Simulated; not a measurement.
# CmI3 (BiI3 type): how the settings move a single-point run, part 2 of 2

How sensitive is a single-point run of CmI3 (BiI3 type) to its settings? A reference run comes first, then three runs with altered input.

Reference level DFT PBE, scalar-relativistic, plane waves, PAW.

## (4) Changing settings: chi_scale 0.3, lower_state_search left out

File input.yaml:

```yaml
crystal:
  lattice:
    - [3.937683166985, 2.273422436425, 7.876281852005]
    - [-3.937683166985, 2.273422436425, 7.876281852005]
    - [0.0, -4.546844872901, 7.87628185199]
  atoms:
    - { symbol: Cm, position: [0.3333641617, 0.3333641617, 0.3333641617], spin: 7.0 }
    - { symbol: Cm, position: [0.6666358418, 0.6666358418, 0.6666358418], spin: -7.0 }
    - { symbol: I, position: [0.0761208012, 0.7153714175, 0.4371454161] }
    - { symbol: I, position: [0.4371454161, 0.0761208012, 0.7153714175] }
    - { symbol: I, position: [0.7153714175, 0.4371454161, 0.0761208012] }
    - { symbol: I, position: [0.9238791356, 0.2846286282, 0.5628545979] }
    - { symbol: I, position: [0.5628545979, 0.9238791356, 0.2846286282] }
    - { symbol: I, position: [0.2846286282, 0.5628545979, 0.9238791356] }
basis:
  ecutwfc: 420
  ecutrho_ratio: 4
kpoints:
  mp_grid: { grid: [4, 4, 4] }
hamiltonian:
  xc: pbe
scf:
  occupations: { method: gaussian, width: 0.05 }
  initial_density: { chi_scale: 0.3 }
output:
  forces: true
  stress: true
magnetization:
  spin_polarized: true
```

Started as:

```bash
$ dft run input.yaml --threads 4 --pin off --max-ram 6144MiB --backend cpu --events-out ev --progress --plain --runs-dir out
```

What it wrote (excerpt; [...] marks lines left out):

```text
Warning: RAYON_NUM_THREADS=4 ignored (pool sized by the plan → 4); use --threads N
[...]
Pseudopotentials: kind: paw
Pseudopotential: Cm, paw, valence charge 18, recommended cutoff 420 eV (normal), Cm.paw
Pseudopotential: I, paw, valence charge 17, recommended cutoff 420 eV (normal), I.paw
Functional definition: PBE
[...]
Crystal: 8 atoms, lattice volume = 423.052 Å³
Basis set: ecut = 420 eV, 8307 PW (Γ), exchange–correlation on 128×128×128 points (8 copies of the dense FFT grid, shifted against one another)
Bands: 92, of which v1, the nominal top of the filled ones, is band 69 counted from 1 (68 counted from 0)
Symmetry: 3 space group operations
Space group: R3 (ITA 146), of the structure as read, at distance tolerance 7.5e-5 Å
Magnetic group: BNS 148.19 (UNI 1249), of the structure as read, at distance tolerance 7.5e-5 Å
k-points: 14 of 64 (time reversal used)
[...]
SCF converged after 14 iterations
Magnetization: 0.0000 μB (69.0000 up, 69.0000 down)
Absolute magnetization: 13.9880 μB (∫|ρ↑−ρ↓|, with the PAW one-centre terms)
Spin contamination: 7.0060 ħ² per cell (⟨S²⟩ above its minimum at these occupations)
[...]
Free energy (F): -77476.930109 eV
[...]
E sigma→0 (E₀):  -77476.930109 eV
Fermi energy:    3.892989 eV
[...]
--- Forces (eV/Å), atoms counted from 1 ---
  atom   1  Cm    -0.00000000    -0.00000000     0.00009326
  atom   2  Cm     0.00000000     0.00000000    -0.00008760
  atom   3  I      0.00019267    -0.00046302    -0.00063125
  atom   4  I      0.00030465     0.00039836    -0.00063125
  atom   5  I     -0.00049732     0.00006465    -0.00063125
  atom   6  I     -0.00024304     0.00043427     0.00063180
  atom   7  I     -0.00025457    -0.00042761     0.00063180
  atom   8  I      0.00049760    -0.00000666     0.00063180
[...]
--- Stress (GPa, compression-positive) ---
        0.015083      -0.000000      -0.000000
        0.000000       0.015083       0.000000
       -0.000000       0.000000      -0.015342
  P = ⅓ Tr σ = 0.0049 GPa (0.049 kbar)
```

Caution: an open 5f shell can settle in several states, and this one may not be the lowest; without spin-orbit coupling the 5f moments are spin alone, and levels and order of states can change in kind.

Wall time 54 s (4 threads of Arm Neoverse V1, shared host); peak memory 1.6 GiB.

The changed input (start and search for lower states) leaves the energy the same to the digits printed.

## (5) Changing settings: mp_grid.shift [0.5, 0.5, 0.5], lower_state_search left out

File input.yaml:

```yaml
crystal:
  lattice:
    - [3.937683166985, 2.273422436425, 7.876281852005]
    - [-3.937683166985, 2.273422436425, 7.876281852005]
    - [0.0, -4.546844872901, 7.87628185199]
  atoms:
    - { symbol: Cm, position: [0.3333641617, 0.3333641617, 0.3333641617], spin: 7.0 }
    - { symbol: Cm, position: [0.6666358418, 0.6666358418, 0.6666358418], spin: -7.0 }
    - { symbol: I, position: [0.0761208012, 0.7153714175, 0.4371454161] }
    - { symbol: I, position: [0.4371454161, 0.0761208012, 0.7153714175] }
    - { symbol: I, position: [0.7153714175, 0.4371454161, 0.0761208012] }
    - { symbol: I, position: [0.9238791356, 0.2846286282, 0.5628545979] }
    - { symbol: I, position: [0.5628545979, 0.9238791356, 0.2846286282] }
    - { symbol: I, position: [0.2846286282, 0.5628545979, 0.9238791356] }
basis:
  ecutwfc: 420
  ecutrho_ratio: 4
kpoints:
  mp_grid: { grid: [4, 4, 4], shift: [0.5, 0.5, 0.5] }
hamiltonian:
  xc: pbe
scf:
  occupations: { method: gaussian, width: 0.05 }
output:
  forces: true
  stress: true
magnetization:
  spin_polarized: true
```

Started as:

```bash
$ dft run input.yaml --threads 4 --pin off --max-ram 6144MiB --backend cpu --events-out ev --progress --plain --runs-dir out
```

What it wrote (excerpt; [...] marks lines left out):

```text
Warning: RAYON_NUM_THREADS=4 ignored (pool sized by the plan → 4); use --threads N
[...]
Pseudopotentials: kind: paw
Pseudopotential: Cm, paw, valence charge 18, recommended cutoff 420 eV (normal), Cm.paw
Pseudopotential: I, paw, valence charge 17, recommended cutoff 420 eV (normal), I.paw
Functional definition: PBE
[...]
Crystal: 8 atoms, lattice volume = 423.052 Å³
Basis set: ecut = 420 eV, 8307 PW (Γ), exchange–correlation on 128×128×128 points (8 copies of the dense FFT grid, shifted against one another)
Bands: 92, of which v1, the nominal top of the filled ones, is band 69 counted from 1 (68 counted from 0)
Symmetry: 3 space group operations
Space group: R3 (ITA 146), of the structure as read, at distance tolerance 7.5e-5 Å
Magnetic group: BNS 148.19 (UNI 1249), of the structure as read, at distance tolerance 7.5e-5 Å
k-points: 12 of 64 (time reversal used)
[...]
SCF converged after 11 iterations
Magnetization: 0.0000 μB (69.0000 up, 69.0000 down)
Absolute magnetization: 13.9881 μB (∫|ρ↑−ρ↓|, with the PAW one-centre terms)
Spin contamination: 7.0060 ħ² per cell (⟨S²⟩ above its minimum at these occupations)
[...]
Free energy (F): -77476.930102 eV
[...]
E sigma→0 (E₀):  -77476.930102 eV
Fermi energy:    3.894416 eV
[...]
--- Forces (eV/Å), atoms counted from 1 ---
  atom   1  Cm     0.00000000    -0.00000000     0.00007911
  atom   2  Cm     0.00000000     0.00000000    -0.00007993
  atom   3  I      0.00023525    -0.00044765    -0.00063649
  atom   4  I      0.00027005     0.00042756    -0.00063649
  atom   5  I     -0.00050530     0.00002009    -0.00063649
  atom   6  I     -0.00020674     0.00046433     0.00063711
  atom   7  I     -0.00029876    -0.00041121     0.00063711
  atom   8  I      0.00050550    -0.00005313     0.00063711
[...]
--- Stress (GPa, compression-positive) ---
        0.014974      -0.000000      -0.000000
        0.000000       0.014974       0.000000
       -0.000000       0.000000      -0.015420
  P = ⅓ Tr σ = 0.0048 GPa (0.048 kbar)
```

Caution: an open 5f shell can settle in several states, and this one may not be the lowest; without spin-orbit coupling the 5f moments are spin alone, and levels and order of states can change in kind.

Run time: 40 s. Hardware: 4 threads of Arm Neoverse V1, shared host; peak memory 1.6 GiB.

Changing the k-point mesh and search for lower states leaves the energy as it was (0.0 meV/atom).

## (6) Side by side

The summary covers parts 1 to 2.

| run | ending | energy change | pressure (GPa) | gap (eV) | abs. moment (μB) | force (eV/Å) | cycles | time |
| --- | --- | --- | --- | --- | --- | --- | --- | --- |
| reference | converged | 0 | 0.0 | 2.08 | 13.99 | 0.00 | - | 6.8 min |
| 1: ecutwfc 200 eV, lower_state_search left out | converged | +10.25 eV/atom | -1.0 | 1.45 | 13.89 | 0.30 | 12 | 15 s |
| 2: chi_scale 0.3, lower_state_search left out | converged | 0.0 meV/atom | 0.0 | 2.08 | 13.99 | 0.00 | 14 | 54 s |
| 3: mp_grid.shift [0.5, 0.5, 0.5], lower_state_search left out | converged | 0.0 meV/atom | 0.0 | 2.08 | 13.99 | 0.00 | 11 | 40 s |

Times don't compare one to one where runs were asked for different outputs or read a saved state (see the inputs); cycles may leave out searches for a lower state.

Residual by cycle in the longest SCF loop of each run; runs are numbered as in the table. The quantity is the density residual dr2, in eV.

| cycle | reference | run 1 | run 2 | run 3 |
| --- | --- | --- | --- | --- |
| 1 | 2.2e-9 | 39.8 | 1.1e3 | 50.1 |
| 2 | 4.1e-10 | 9.45 | 194 | 8.79 |
| 3 | 2.0e-10 | 0.726 | 22.8 | 0.585 |
| 5 | - | 0.00528 | 1.43 | 0.0322 |
| 6 | - | 7.6e-4 | 0.671 | 6.7e-4 |
| 7 | - | 7.0e-5 | 0.159 | 1.2e-4 |
| 8 | - | 6.2e-6 | 0.0592 | 2.0e-5 |
| 9 | - | 1.0e-6 | 0.00175 | 2.6e-6 |
| 10 | - | 1.1e-7 | 9.8e-5 | 3.5e-7 |
| 12 | - | 1.3e-8 | 2.0e-6 | - |
| 13 | - | - | 3.8e-7 | - |
| 14 | - | - | 7.7e-8 | - |

What this shows: Of the converged runs whose energies compare with the reference's, «ecutwfc 200 eV, lower_state_search left out» moves the energy most (+10.25 eV/atom). Run 1 ran under the cutoff that the potentials recommend, as the log warns, so basis error is mixed into its values. Of the variants the dearest is «chi_scale 0.3, lower_state_search left out» (54 s), the cheapest «ecutwfc 200 eV, lower_state_search left out» (15 s), on a shared host. The gap of the reference lacks spin-orbit coupling, though the cell holds I and Cm.
